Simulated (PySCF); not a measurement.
# How the numerical set-up moves the result for RbH

The method stays; parts of the set-up, such as the basis or the Hamiltonian, are changed.

The runs use PySCF 2.14.0; each script names its method and basis.

4 further runs of the same task are left out: 3 for a known fault of the program, 1 that didn't finish.

### 1 The starting structure

RbH: 2 atoms, charge 0, spin multiplicity 1.

Bond lengths: Rb1–H2 2.737 Å.

### 2 The run that the others are compared with

The input, input.py:

```python
from pyscf import gto, scf, mp

mol = gto.M(
    atom='Rb 0 0 0; H 0 0 2.737',
    basis='lanl2dz',
    ecp={'Rb': 'lanl2dz'},
    charge=0,
    spin=0,
    verbose=4,
)
mf = scf.RHF(mol)
mf.kernel()
mp.MP2(mf).kernel()
mf.dip_moment()
print('orbital energies (hartree):', mf.mo_energy[..., max(0, mol.nelec[1]-3):mol.nelec[0]+3].round(4))
```

On the command line:

```
$ python input.py
```

Its log is not repeated here.

It gives: E(SCF) = -24.091988 Eh, 7 cycles, E(MP2) − E(SCF) = -0.01501 Eh, μ = 10.46 D (of the SCF density).

The bond length is a typed value, not an optimised one.

### 3 Def2-tzvpp

Variant 1 changes basis set: lanl2dz → def2-tzvpp. The core potential changes with it: totals don't compare.

Edit input.py of step 2 so:

```diff
@@ -4,4 +4,4 @@
     atom='Rb 0 0 0; H 0 0 2.737',
-    basis='lanl2dz',
-    ecp={'Rb': 'lanl2dz'},
+    basis='def2-tzvpp',
+    ecp={'Rb': 'def2-tzvpp'},
     charge=0,
```

On the command line:

```
$ python input.py
```

The program printed, cut to the lines that bear on the results:

```text
[lines on the frontier levels of each cycle are left out]
PySCF version 2.14.0

[INPUT] verbose = 4
[INPUT] num. atoms = 2
[INPUT] num. electrons = 10
[INPUT] charge = 0
[INPUT] spin (= nelec alpha-beta = 2S) = 0
[INPUT] symmetry False subgroup None
[INPUT] Mole.unit = angstrom
[INPUT] Symbol           X                Y                Z      unit          X                Y                Z       unit  Magmom
[INPUT]  1 Rb     0.000000000000   0.000000000000   0.000000000000 AA    0.000000000000   0.000000000000   0.000000000000 Bohr   0.0
[INPUT]  2 H      0.000000000000   0.000000000000   2.737000000000 AA    0.000000000000   0.000000000000   5.172180402935 Bohr   0.0

nuclear repulsion = 1.74007851599562
number of shells = 20
number of NR pGTOs = 66
number of NR cGTOs = 54
basis = def2-tzvpp
ecp = {'Rb': 'def2-tzvpp'}

******** <class 'pyscf.scf.hf.RHF'> ********
method = RHF
initial guess = minao
damping factor = 0
level_shift factor = 0
DIIS = <class 'pyscf.scf.diis.CDIIS'>
diis_start_cycle = 1
diis_space = 8
diis_damp = 0
SCF conv_tol = 1e-09
SCF conv_tol_grad = None
SCF max_cycles = 50
direct_scf = True
direct_scf_tol = 1e-13
Set gradient conv threshold to 3.16228e-05
Initial guess from minao.
init E= -21.3287629774801
cycle= 1 E= -24.3022551065521  delta_E= -2.97  |g|= 0.364  |ddm|= 2.25
cycle= 2 E= -24.3264333656645  delta_E= -0.0242  |g|= 0.0347  |ddm|= 0.388
cycle= 3 E= -24.3270423562166  delta_E= -0.000609  |g|= 0.00729  |ddm|= 0.0654
cycle= 4 E= -24.3271171839236  delta_E= -7.48e-05  |g|= 0.00252  |ddm|= 0.021
cycle= 5 E= -24.3271358403013  delta_E= -1.87e-05  |g|= 0.000566  |ddm|= 0.0143
cycle= 6 E= -24.3271368392916  delta_E= -9.99e-07  |g|= 7.94e-05  |ddm|= 0.00394
cycle= 7 E= -24.3271368508002  delta_E= -1.15e-08  |g|= 1.49e-05  |ddm|= 0.000546
cycle= 8 E= -24.3271368512021  delta_E= -4.02e-10  |g|= 2.15e-06  |ddm|= 0.000116
Extra cycle  E= -24.3271368512101  delta_E= -8.06e-12  |g|= 8.57e-07  |ddm|= 8.69e-06
converged SCF energy = -24.3271368512101

******** <class 'pyscf.mp.mp2.RMP2'> ********
nocc = 5, nmo = 54
E(RMP2) = -24.4425753000515  E_corr = -0.115438448841384
E(SCS-RMP2) = -24.4457650254898  E_corr = -0.118628174279629
E_corr(same-spin) = -0.0229591896115749
E_corr(oppo-spin) = -0.0924792592298091
Dipole moment(X, Y, Z, Debye): -0.00000, -0.00000, -10.62187
orbital energies (hartree): [-0.8134 -0.8059 -0.2218 -0.0096  0.0158  0.0158]
```

Wall time 1 s (1 thread, shared host).

Outcome: E(SCF) = -24.327137 Eh, 8 cycles, E(MP2) − E(SCF) = -0.11544 Eh, μ = 10.62 D (of the SCF density).

### 4 Crenbl

Variant 2 changes basis set: lanl2dz → crenbl. The core potential changes with it: totals don't compare.

Edit input.py of step 2 so:

```diff
@@ -4,4 +4,4 @@
     atom='Rb 0 0 0; H 0 0 2.737',
-    basis='lanl2dz',
-    ecp={'Rb': 'lanl2dz'},
+    basis='crenbl',
+    ecp={'Rb': 'crenbl'},
     charge=0,
```

On the command line:

```
$ python input.py
```

The program printed, cut to the lines that bear on the results:

```text
[lines on the frontier levels of each cycle are left out]
[... 14 set-up lines left out, the same as in an earlier log ...]
number of shells = 14
number of NR pGTOs = 24
number of NR cGTOs = 24
basis = crenbl
ecp = {'Rb': 'crenbl'}
[... 17 set-up lines left out, the same as in an earlier log ...]
init E= -15.4543555135142
cycle= 1 E= -24.2643469911776  delta_E= -8.81  |g|= 0.657  |ddm|= 15.7
cycle= 2 E= -24.2903654705838  delta_E= -0.026  |g|= 0.0273  |ddm|= 0.494
cycle= 3 E= -24.2906700416766  delta_E= -0.000305  |g|= 0.0045  |ddm|= 0.0759
cycle= 4 E= -24.2907012476061  delta_E= -3.12e-05  |g|= 0.00124  |ddm|= 0.0315
cycle= 5 E= -24.2907057203203  delta_E= -4.47e-06  |g|= 0.000343  |ddm|= 0.00803
cycle= 6 E= -24.2907061455798  delta_E= -4.25e-07  |g|= 5.39e-05  |ddm|= 0.0031
cycle= 7 E= -24.290706152458  delta_E= -6.88e-09  |g|= 6.05e-06  |ddm|= 0.000613
cycle= 8 E= -24.2907061525404  delta_E= -8.24e-11  |g|= 9.35e-07  |ddm|= 9.13e-05
Extra cycle  E= -24.2907061525422  delta_E= -1.78e-12  |g|= 3.54e-07  |ddm|= 1.06e-05
converged SCF energy = -24.2907061525422

******** <class 'pyscf.mp.mp2.RMP2'> ********
nocc = 5, nmo = 24
E(RMP2) = -24.3267476335938  E_corr = -0.0360414810515671
E(SCS-RMP2) = -24.3297011064121  E_corr = -0.0389949538699067
E_corr(same-spin) = -0.00490941160612366
E_corr(oppo-spin) = -0.0311320694454435
Dipole moment(X, Y, Z, Debye):  0.00000, -0.00000, -11.05114
orbital energies (hartree): [-0.8151 -0.808  -0.2142 -0.0118  0.02    0.02  ]
```

It took 0.89 s on 1 thread, shared host.

This run: E(SCF) = -24.290706 Eh, 8 cycles, E(MP2) − E(SCF) = -0.03604 Eh, μ = 11.05 D (of the SCF density).

### 5 Def2-tzvp

Variant 3 changes basis set: lanl2dz → def2-tzvp. The core potential changes with it: totals don't compare.

Edit input.py of step 2 so:

```diff
@@ -4,4 +4,4 @@
     atom='Rb 0 0 0; H 0 0 2.737',
-    basis='lanl2dz',
-    ecp={'Rb': 'lanl2dz'},
+    basis='def2-tzvp',
+    ecp={'Rb': 'def2-tzvp'},
     charge=0,
```

On the command line:

```
$ python input.py
```

The program printed, cut to the lines that bear on the results:

```text
[lines on the frontier levels of each cycle are left out]
[... 14 set-up lines left out, the same as in an earlier log ...]
number of shells = 17
number of NR pGTOs = 51
number of NR cGTOs = 39
basis = def2-tzvp
ecp = {'Rb': 'def2-tzvp'}
[... 17 set-up lines left out, the same as in an earlier log ...]
init E= -21.3288899393546
cycle= 1 E= -24.301908695402  delta_E= -2.97  |g|= 0.362  |ddm|= 2.25
cycle= 2 E= -24.3258448384903  delta_E= -0.0239  |g|= 0.0342  |ddm|= 0.387
cycle= 3 E= -24.3264407515079  delta_E= -0.000596  |g|= 0.0071  |ddm|= 0.0651
cycle= 4 E= -24.326513918635  delta_E= -7.32e-05  |g|= 0.00247  |ddm|= 0.0208
cycle= 5 E= -24.3265320690646  delta_E= -1.82e-05  |g|= 0.000545  |ddm|= 0.0142
cycle= 6 E= -24.326533001588  delta_E= -9.33e-07  |g|= 7.54e-05  |ddm|= 0.00381
cycle= 7 E= -24.3265330117447  delta_E= -1.02e-08  |g|= 1.38e-05  |ddm|= 0.000505
cycle= 8 E= -24.3265330120892  delta_E= -3.44e-10  |g|= 2.02e-06  |ddm|= 0.000104
Extra cycle  E= -24.3265330120966  delta_E= -7.39e-12  |g|= 8.07e-07  |ddm|= 8.16e-06
converged SCF energy = -24.3265330120966

******** <class 'pyscf.mp.mp2.RMP2'> ********
nocc = 5, nmo = 39
E(RMP2) = -24.4098621542397  E_corr = -0.0833291421431478
E(SCS-RMP2) = -24.4108313422571  E_corr = -0.0842983301604803
E_corr(same-spin) = -0.0181115081668813
E_corr(oppo-spin) = -0.0652176339762665
Dipole moment(X, Y, Z, Debye): -0.00000, -0.00000, -10.68146
orbital energies (hartree): [-0.8147 -0.8068 -0.2219 -0.0098  0.0157  0.0157]
```

Wall time 0.88 s (1 thread, shared host).

This run: E(SCF) = -24.326533 Eh, 8 cycles, E(MP2) − E(SCF) = -0.08333 Eh, μ = 10.68 D (of the SCF density).

### 6 Side by side

| run | E(SCF) (hartree) | from base (eV) | cycles | gap (eV) | SCF dipole (D) | functions | after the SCF |
| --- | --- | --- | --- | --- | --- | --- | --- |
| base | -24.091988 | 0 | 7 | 5.62 | 10.46 | 14 | MP2 correlation -0.408 eV |
| def2-tzvpp | -24.327137 | not comparable | 8 | 5.77 | 10.62 | 54 | MP2 correlation -3.141 eV |
| crenbl | -24.290706 | not comparable | 8 | 5.51 | 11.05 | 24 | MP2 correlation -0.981 eV |
| def2-tzvp | -24.326533 | not comparable | 8 | 5.77 | 10.68 | 39 | MP2 correlation -2.268 eV |

Wall time on 1 thread, shared host, start-up included: base 0.92 s; def2-tzvpp 1 s; crenbl 0.89 s; def2-tzvp 0.88 s.

What this shows: Total energies from different bases, Hamiltonians or methods carry different errors, so properties are taken as differences within one set-up.
